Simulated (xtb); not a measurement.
**CH3Cl2OSi (SMILES [CH2][Si](O)(Cl)Cl), step by step**

We compute an optimisation with harmonic vibrations (doublet CH3Cl2OSi, GFN1-xTB), then an optimisation with harmonic vibrations (doublet CH2Cl2OSi−, GFN1-xTB), then an optimisation with harmonic vibrations (doublet CH2Cl2OSi−, GFN1-xTB) of CH3Cl2OSi and its partners. 

Program for the calculation: xtb 6.7.1 later snapshot.

## (1) The system as given

The species is CH3Cl2OSi (8 atoms), meant as a doublet with charge 0. As SMILES, `[CH2][Si](O)(Cl)Cl`. The coordinates come from a GFN2-xTB relaxation. This is one conformer, not always the lowest. The run starts from this shape.

Bond lengths: C1–Si2 1.842 Å, Si2–O3 1.619 Å, Si2–Cl4 2.032 Å, Si2–Cl5 2.034 Å, C1–H6 1.074 Å, C1–H7 1.074 Å, O3–H8 0.955 Å. Angles: C1–Si2–O3 105.4°, C1–Si2–Cl4 112.2°, C1–Si2–Cl5 112.1°, O3–Si2–Cl4 110.0°, O3–Si2–Cl5 110.0°, Cl4–Si2–Cl5 107.2°, Si2–C1–H6 121.5°, Si2–C1–H7 122.6°, Si2–O3–H8 123.7°, H6–C1–H7 115.9°.

## (2) An optimisation with harmonic vibrations at GFN1-xTB (ALPB dmso) (run 1)

The input, geom.xyz:

```xyz
8
start
C      0.17515000     1.36989000     0.38854000
Si    -0.20340000    -0.30059000    -0.28959000
O      0.61297000    -1.34007000     0.64497000
Cl    -2.19072000    -0.72097000    -0.22651000
Cl     0.39188000    -0.49213000    -2.22493000
H      0.82688000     1.49811000     1.23223000
H     -0.23514000     2.27050000    -0.02897000
H      0.62238000    -2.28475000     0.50426000
```

Run with:

```console
$ xtb geom.xyz --ohess --alpb dmso --uhf 1 --gfn 1 --parallel 1 > geom.out
```

The program printed (excerpt; [...] marks lines left out):

```text
* xtb version 6.7.1
[...]
      * Solvation model:               ALPB
        Solvent                        dmso
[...]
        Solvent mass                       7.8130E+01 g/mol
[...]
          :  # basis functions                  44          :
[...]
          :  # electrons                        31          :
[...]
          :  Hamiltonian                  GFN1-xTB          :
[...]
          :  net charge                          0          :
          :  unpaired electrons                  1          :
[...]
   *** convergence criteria satisfied after 10 iterations ***
[...]
   *** GEOMETRY OPTIMIZATION CONVERGED AFTER 15 ITERATIONS ***
[...]
   *** convergence criteria satisfied after 3 iterations ***
[...]
         ::                     SUMMARY                     ::
         :::::::::::::::::::::::::::::::::::::::::::::::::::::
         :: total energy             -18.946034406149 Eh    ::
         :: w/o Gsasa/hb/shift       -18.932070007904 Eh    ::
         :: gradient norm              0.000599746681 Eh/a0 ::
         :: HOMO-LUMO gap              6.335245363729 eV    ::
         ::.................................................::
         :: SCC energy               -19.059164875453 Eh    ::
         :: -> electrostatic           0.041959286261 Eh    ::
         :: -> Gsolv                  -0.019169326850 Eh    ::
         ::    -> Gelec               -0.005204928605 Eh    ::
         ::    -> Gsasa               -0.013677263904 Eh    ::
         ::    -> Ghb                 -0.007911413346 Eh    ::
         ::    -> Gshift               0.007624279005 Eh    ::
         :: repulsion energy           0.116583709463 Eh    ::
         :: dispersion energy         -0.003453240159 Eh    ::
         :: halogen bond corr.         0.000000000000 Eh    ::
[...]
        16        1.0000           -0.3672626              -9.9937 (HOMO)
        17                         -0.1344466              -3.6585 (LUMO)
[...]
 projected vibrational frequencies (cm⁻¹)
eigval :       -0.00    -0.00     0.00     0.00     0.00     0.00
eigval :      121.91   164.45   169.53   220.46   259.95   270.92
eigval :      372.18   414.52   491.60   537.06   591.83   670.99
eigval :      759.56   940.82  1378.56  3083.11  3122.10  3860.75
 reduced masses (amu)
    1:     11.36    2:     21.23    3:     13.73    4:      9.91    5:      7.21    6:     12.82
    7:      1.08    8:     10.49    9:      3.61   10:      4.28   11:      9.93   12:     12.42
   13:      1.07   14:      1.06   15:     13.42   16:      8.21   17:      1.51   18:      1.36
[...]
         ::                  THERMODYNAMIC                  ::
         :::::::::::::::::::::::::::::::::::::::::::::::::::::
         :: total free energy         -18.938592710233 Eh   ::
         ::.................................................::
         :: total energy              -18.946034400350 Eh   ::
         :: zero point energy           0.039709148855 Eh   ::
         :: G(RRHO) w/o ZPVE           -0.032267458738 Eh   ::
         :: G(RRHO) contrib.            0.007441690117 Eh   ::
         :::::::::::::::::::::::::::::::::::::::::::::::::::::
[...]
          | TOTAL ENERGY              -18.946034400350 Eh   |
          | TOTAL ENTHALPY            -18.897670472057 Eh   |
          | TOTAL FREE ENERGY         -18.938592710233 Eh   |
          | GRADIENT NORM               0.000599746170 Eh/α |
[...]
```

Standard error:

```text
normal termination of xtb
```

It also wrote vibspectrum:

```text
$vibrational spectrum
#  mode     symmetry     wave number   IR intensity    selection rules
#                         cm**(-1)      (km*mol⁻¹)        IR
     1                      -0.00         0.00000          -
     2                      -0.00         0.00000          -
     3                       0.00         0.00000          -
     4                       0.00         0.00000          -
     5                       0.00         0.00000          -
     6                       0.00         0.00000          -
     7        a            121.91         0.68442         YES
     8        a            164.45         5.10252         YES
     9        a            169.53         0.03453         YES
    10        a            220.46        13.64074         YES
    11        a            259.95        52.47986         YES
    12        a            270.92        83.87786         YES
    13        a            372.18       159.41757         YES
    14        a            414.52       199.90762         YES
    15        a            491.60        94.34709         YES
    16        a            537.06       273.79487         YES
    17        a            591.83       336.93307         YES
    18        a            670.99        93.32168         YES
    19        a            759.56       172.42996         YES
    20        a            940.82       321.88935         YES
    21        a           1378.56        17.43502         YES
    22        a           3083.11         6.80256         YES
    23        a           3122.10        13.77641         YES
    24        a           3860.75       202.08456         YES
$end
```

It also wrote xtbopt.xyz:

```text
8
 energy: -18.946034406149 gnorm: 0.000599746681 xtb: 6.7.1
C            0.17402440703776        1.30594094117691        0.38235673454846
Si          -0.25530337678542       -0.32988284667203       -0.36870390286796
O            0.47586293632477       -1.49984346634522        0.44077467216697
Cl          -2.27894828636497       -0.60993964445914       -0.30697939079174
Cl           0.34172868971154       -0.37631861223330       -2.32410666600347
H            0.86530734557690        1.44103140923452        1.20560584159662
H           -0.22726295248434        2.25528921014222        0.04880821040642
H            0.90459123693140       -2.18628699084397        0.92224450096215
```

Run time: 0.49 s. Hardware: 1 thread of Arm Neoverse V1, shared host.

## (3) CH2Cl2OSi−: an optimisation with harmonic vibrations at GFN1-xTB (ALPB dmso) (run 2)

The input, detailed.inp:

```
$chrg -1
$spin 1
$end
```

The input, struc.xyz:

```xyz
7
start
C      0.17515     1.36989     0.38854
Si    -0.20340    -0.30059    -0.28959
O      0.61297    -1.34007     0.64497
Cl    -2.19072    -0.72097    -0.22651
Cl     0.39188    -0.49213    -2.22493
H      0.82688     1.49811     1.23223
H      0.62238    -2.28475     0.50426
```

Run with:

```console
$ xtb struc.xyz --ohess -I detailed.inp --gfn 1 --alpb dmso -P 1 | tee out.txt
```

The program printed (excerpt; [...] marks lines left out):

```text
* xtb version 6.7.1
[...]
      * Solvation model:               ALPB
        Solvent                        dmso
[...]
        Solvent mass                       7.8130E+01 g/mol
[...]
          :  # basis functions                  42          :
[...]
          :  # electrons                        31          :
[...]
          :  Hamiltonian                  GFN1-xTB          :
[...]
          :  net charge                         -1          :
          :  unpaired electrons                  1          :
[...]
   *** convergence criteria satisfied after 9 iterations ***
[...]
   *** GEOMETRY OPTIMIZATION CONVERGED AFTER 20 ITERATIONS ***
[...]
   *** convergence criteria satisfied after 3 iterations ***
[...]
         ::                     SUMMARY                     ::
         :::::::::::::::::::::::::::::::::::::::::::::::::::::
         :: total energy             -18.645891311765 Eh    ::
         :: w/o Gsasa/hb/shift       -18.633213651342 Eh    ::
         :: gradient norm              0.000671800962 Eh/a0 ::
         :: HOMO-LUMO gap              5.585484070884 eV    ::
         ::.................................................::
         :: SCC energy               -18.747219862992 Eh    ::
         :: -> electrostatic           0.154921966450 Eh    ::
         :: -> Gsolv                  -0.089951866064 Eh    ::
         ::    -> Gelec               -0.077274205641 Eh    ::
         ::    -> Gsasa               -0.014016082608 Eh    ::
         ::    -> Ghb                 -0.006285856820 Eh    ::
         ::    -> Gshift               0.007624279005 Eh    ::
         :: repulsion energy           0.104369121266 Eh    ::
         :: dispersion energy         -0.003040570039 Eh    ::
         :: halogen bond corr.         0.000000000000 Eh    ::
[...]
        16        1.0223           -0.2898400              -7.8869 (HOMO)
        17                         -0.0845772              -2.3015 (LUMO)
[...]
          | TOTAL ENERGY              -18.645891314175 Eh   |
          | TOTAL ENTHALPY            -18.609459798331 Eh   |
          | TOTAL FREE ENERGY         -18.650261388650 Eh   |
          | GRADIENT NORM               0.000671796834 Eh/α |
[...]
```

Standard error:

```text
normal termination of xtb
```

It also wrote xtbopt.xyz:

```text
7
 energy: -18.645891311765 gnorm: 0.000671800962 xtb: 6.7.1
C            0.22669635925052        1.30769030487015        0.44304624534065
Si          -0.08468926493264       -0.28098975968041       -0.14510085289112
O            0.49008506866405       -1.70054947879400        0.42358025943350
Cl          -2.20385145837171       -0.61933400753337       -0.18578180583915
Cl           0.41711142130260       -0.37721890216384       -2.22713835488297
H            0.68745009636138        1.99876224942981        1.12146295688091
H            0.70232599049706       -2.59887158672225        0.59890469395204
```

Run time: 0.45 s. Hardware: 1 thread of Arm Neoverse V1, shared host.

## (4) CH2Cl2OSi−: an optimisation with harmonic vibrations at GFN1-xTB (ALPB dmso) (run 3)

The input, geom.xyz:

```xyz
7

C      0.175150     1.369890     0.388540
Si    -0.203400    -0.300590    -0.289590
O      0.612970    -1.340070     0.644970
Cl    -2.190720    -0.720970    -0.226510
Cl     0.391880    -0.492130    -2.224930
H      0.826880     1.498110     1.232230
H     -0.235140     2.270500    -0.028970
```

Run with:

```console
$ xtb geom.xyz --ohess --alpb dmso --gfn 1 --chrg -1 -u 1 -P 1 > geom.out 2> xtb.err
```

The program printed (excerpt; [...] marks lines left out):

```text
* xtb version 6.7.1
[...]
      * Solvation model:               ALPB
        Solvent                        dmso
[...]
        Solvent mass                       7.8130E+01 g/mol
[...]
          :  # basis functions                  42          :
[...]
          :  # electrons                        31          :
[...]
          :  Hamiltonian                  GFN1-xTB          :
[...]
          :  net charge                         -1          :
          :  unpaired electrons                  1          :
[...]
   *** convergence criteria satisfied after 9 iterations ***
[...]
   *** GEOMETRY OPTIMIZATION CONVERGED AFTER 9 ITERATIONS ***
[...]
   *** convergence criteria satisfied after 3 iterations ***
[...]
         ::                     SUMMARY                     ::
         :::::::::::::::::::::::::::::::::::::::::::::::::::::
         :: total energy             -18.722467784105 Eh    ::
         :: w/o Gsasa/hb/shift       -18.717155334279 Eh    ::
         :: gradient norm              0.000396814477 Eh/a0 ::
         :: HOMO-LUMO gap              6.563467071590 eV    ::
         ::.................................................::
         :: SCC energy               -18.815896763837 Eh    ::
         :: -> electrostatic           0.166213212018 Eh    ::
         :: -> Gsolv                  -0.082409609809 Eh    ::
         ::    -> Gelec               -0.077097159983 Eh    ::
         ::    -> Gsasa               -0.012800172667 Eh    ::
         ::    -> Ghb                 -0.000136556165 Eh    ::
         ::    -> Gshift               0.007624279005 Eh    ::
         :: repulsion energy           0.096555321292 Eh    ::
         :: dispersion energy         -0.003126341560 Eh    ::
         :: halogen bond corr.         0.000000000000 Eh    ::
[...]
        16        1.0000           -0.3319014              -9.0315 (HOMO)
        17                         -0.0906984              -2.4680 (LUMO)
[...]
          | TOTAL ENERGY              -18.722467779064 Eh   |
          | TOTAL ENTHALPY            -18.685128633680 Eh   |
          | TOTAL FREE ENERGY         -18.725540838110 Eh   |
          | GRADIENT NORM               0.000396814702 Eh/α |
[...]
```

Standard error:

```text
normal termination of xtb
```

It also wrote vibspectrum:

```text
$vibrational spectrum
#  mode     symmetry     wave number   IR intensity    selection rules
#                         cm**(-1)      (km*mol⁻¹)        IR
     1                      -0.00         0.00000          -
     2                      -0.00         0.00000          -
     3                      -0.00         0.00000          -
     4                       0.00         0.00000          -
     5                       0.00         0.00000          -
     6                       0.00         0.00000          -
     7        a             85.42         1.19315         YES
     8        a            157.48         2.11766         YES
     9        a            170.50         0.89652         YES
    10        a            219.08         4.54205         YES
    11        a            281.81        52.87103         YES
    12        a            297.84        98.91077         YES
    13        a            401.46       397.19749         YES
    14        a            428.78       125.97503         YES
    15        a            575.03       182.42961         YES
    16        a            686.19       106.04126         YES
    17        a            724.86       143.03089         YES
    18        a           1175.01       415.12357         YES
    19        a           1404.54         9.83194         YES
    20        a           3075.33        24.35739         YES
    21        a           3112.56        40.85395         YES
$end
```

It took 0.38 s on 1 thread of Arm Neoverse V1, shared host.

## (5) What came out

```
                                      quantity          value
      run 1, GFN1-xTB: total energy at the end   -18.94603 Eh
                run 1, GFN1-xTB: dipole moment         3.60 D
  run 1, GFN1-xTB: HOMO energy (partly filled)       -9.99 eV
                  run 1, GFN1-xTB: LUMO energy       -3.66 eV
            run 1, GFN1-xTB: dispersion energy   -9.07 kJ/mol
   run 1, GFN1-xTB: solvent term in the energy   -50.3 kJ/mol
   run 1, GFN1-xTB: lowest harmonic wavenumber       122 cm⁻¹
  run 1, GFN1-xTB: highest harmonic wavenumber      3861 cm⁻¹
            run 1, GFN1-xTB: zero-point energy   104.3 kJ/mol
    CH2Cl2OSi−, run 2: total energy at the end   -18.64589 Eh
CH2Cl2OSi−, run 2: HOMO energy (partly filled)       -7.89 eV
                CH2Cl2OSi−, run 2: LUMO energy       -2.30 eV
          CH2Cl2OSi−, run 2: dispersion energy   -7.98 kJ/mol
 CH2Cl2OSi−, run 2: solvent term in the energy  -236.2 kJ/mol
 CH2Cl2OSi−, run 2: lowest harmonic wavenumber       145 cm⁻¹
CH2Cl2OSi−, run 2: highest harmonic wavenumber      3887 cm⁻¹
          CH2Cl2OSi−, run 2: zero-point energy    72.7 kJ/mol
    CH2Cl2OSi−, run 3: total energy at the end   -18.72247 Eh
CH2Cl2OSi−, run 3: HOMO energy (partly filled)       -9.03 eV
                CH2Cl2OSi−, run 3: LUMO energy       -2.47 eV
          CH2Cl2OSi−, run 3: dispersion energy   -8.21 kJ/mol
 CH2Cl2OSi−, run 3: solvent term in the energy  -216.4 kJ/mol
 CH2Cl2OSi−, run 3: lowest harmonic wavenumber        85 cm⁻¹
CH2Cl2OSi−, run 3: highest harmonic wavenumber      3113 cm⁻¹
          CH2Cl2OSi−, run 3: zero-point energy    76.5 kJ/mol
```

**Reading.** All 18 modes (run 1, GFN1-xTB) are real, so the shape is a minimum at this level. All 15 modes (CH2Cl2OSi−, run 2) are real, so the shape is a minimum at this level. Mulliken charges (CH2Cl2OSi−, run 2) run from -0.56 on O3 to +0.37 on H7. All 15 modes (CH2Cl2OSi−, run 3) are real, so the shape is a minimum at this level. Mulliken charges (CH2Cl2OSi−, run 3) run from -0.63 on O3 to +0.37 on Si2.
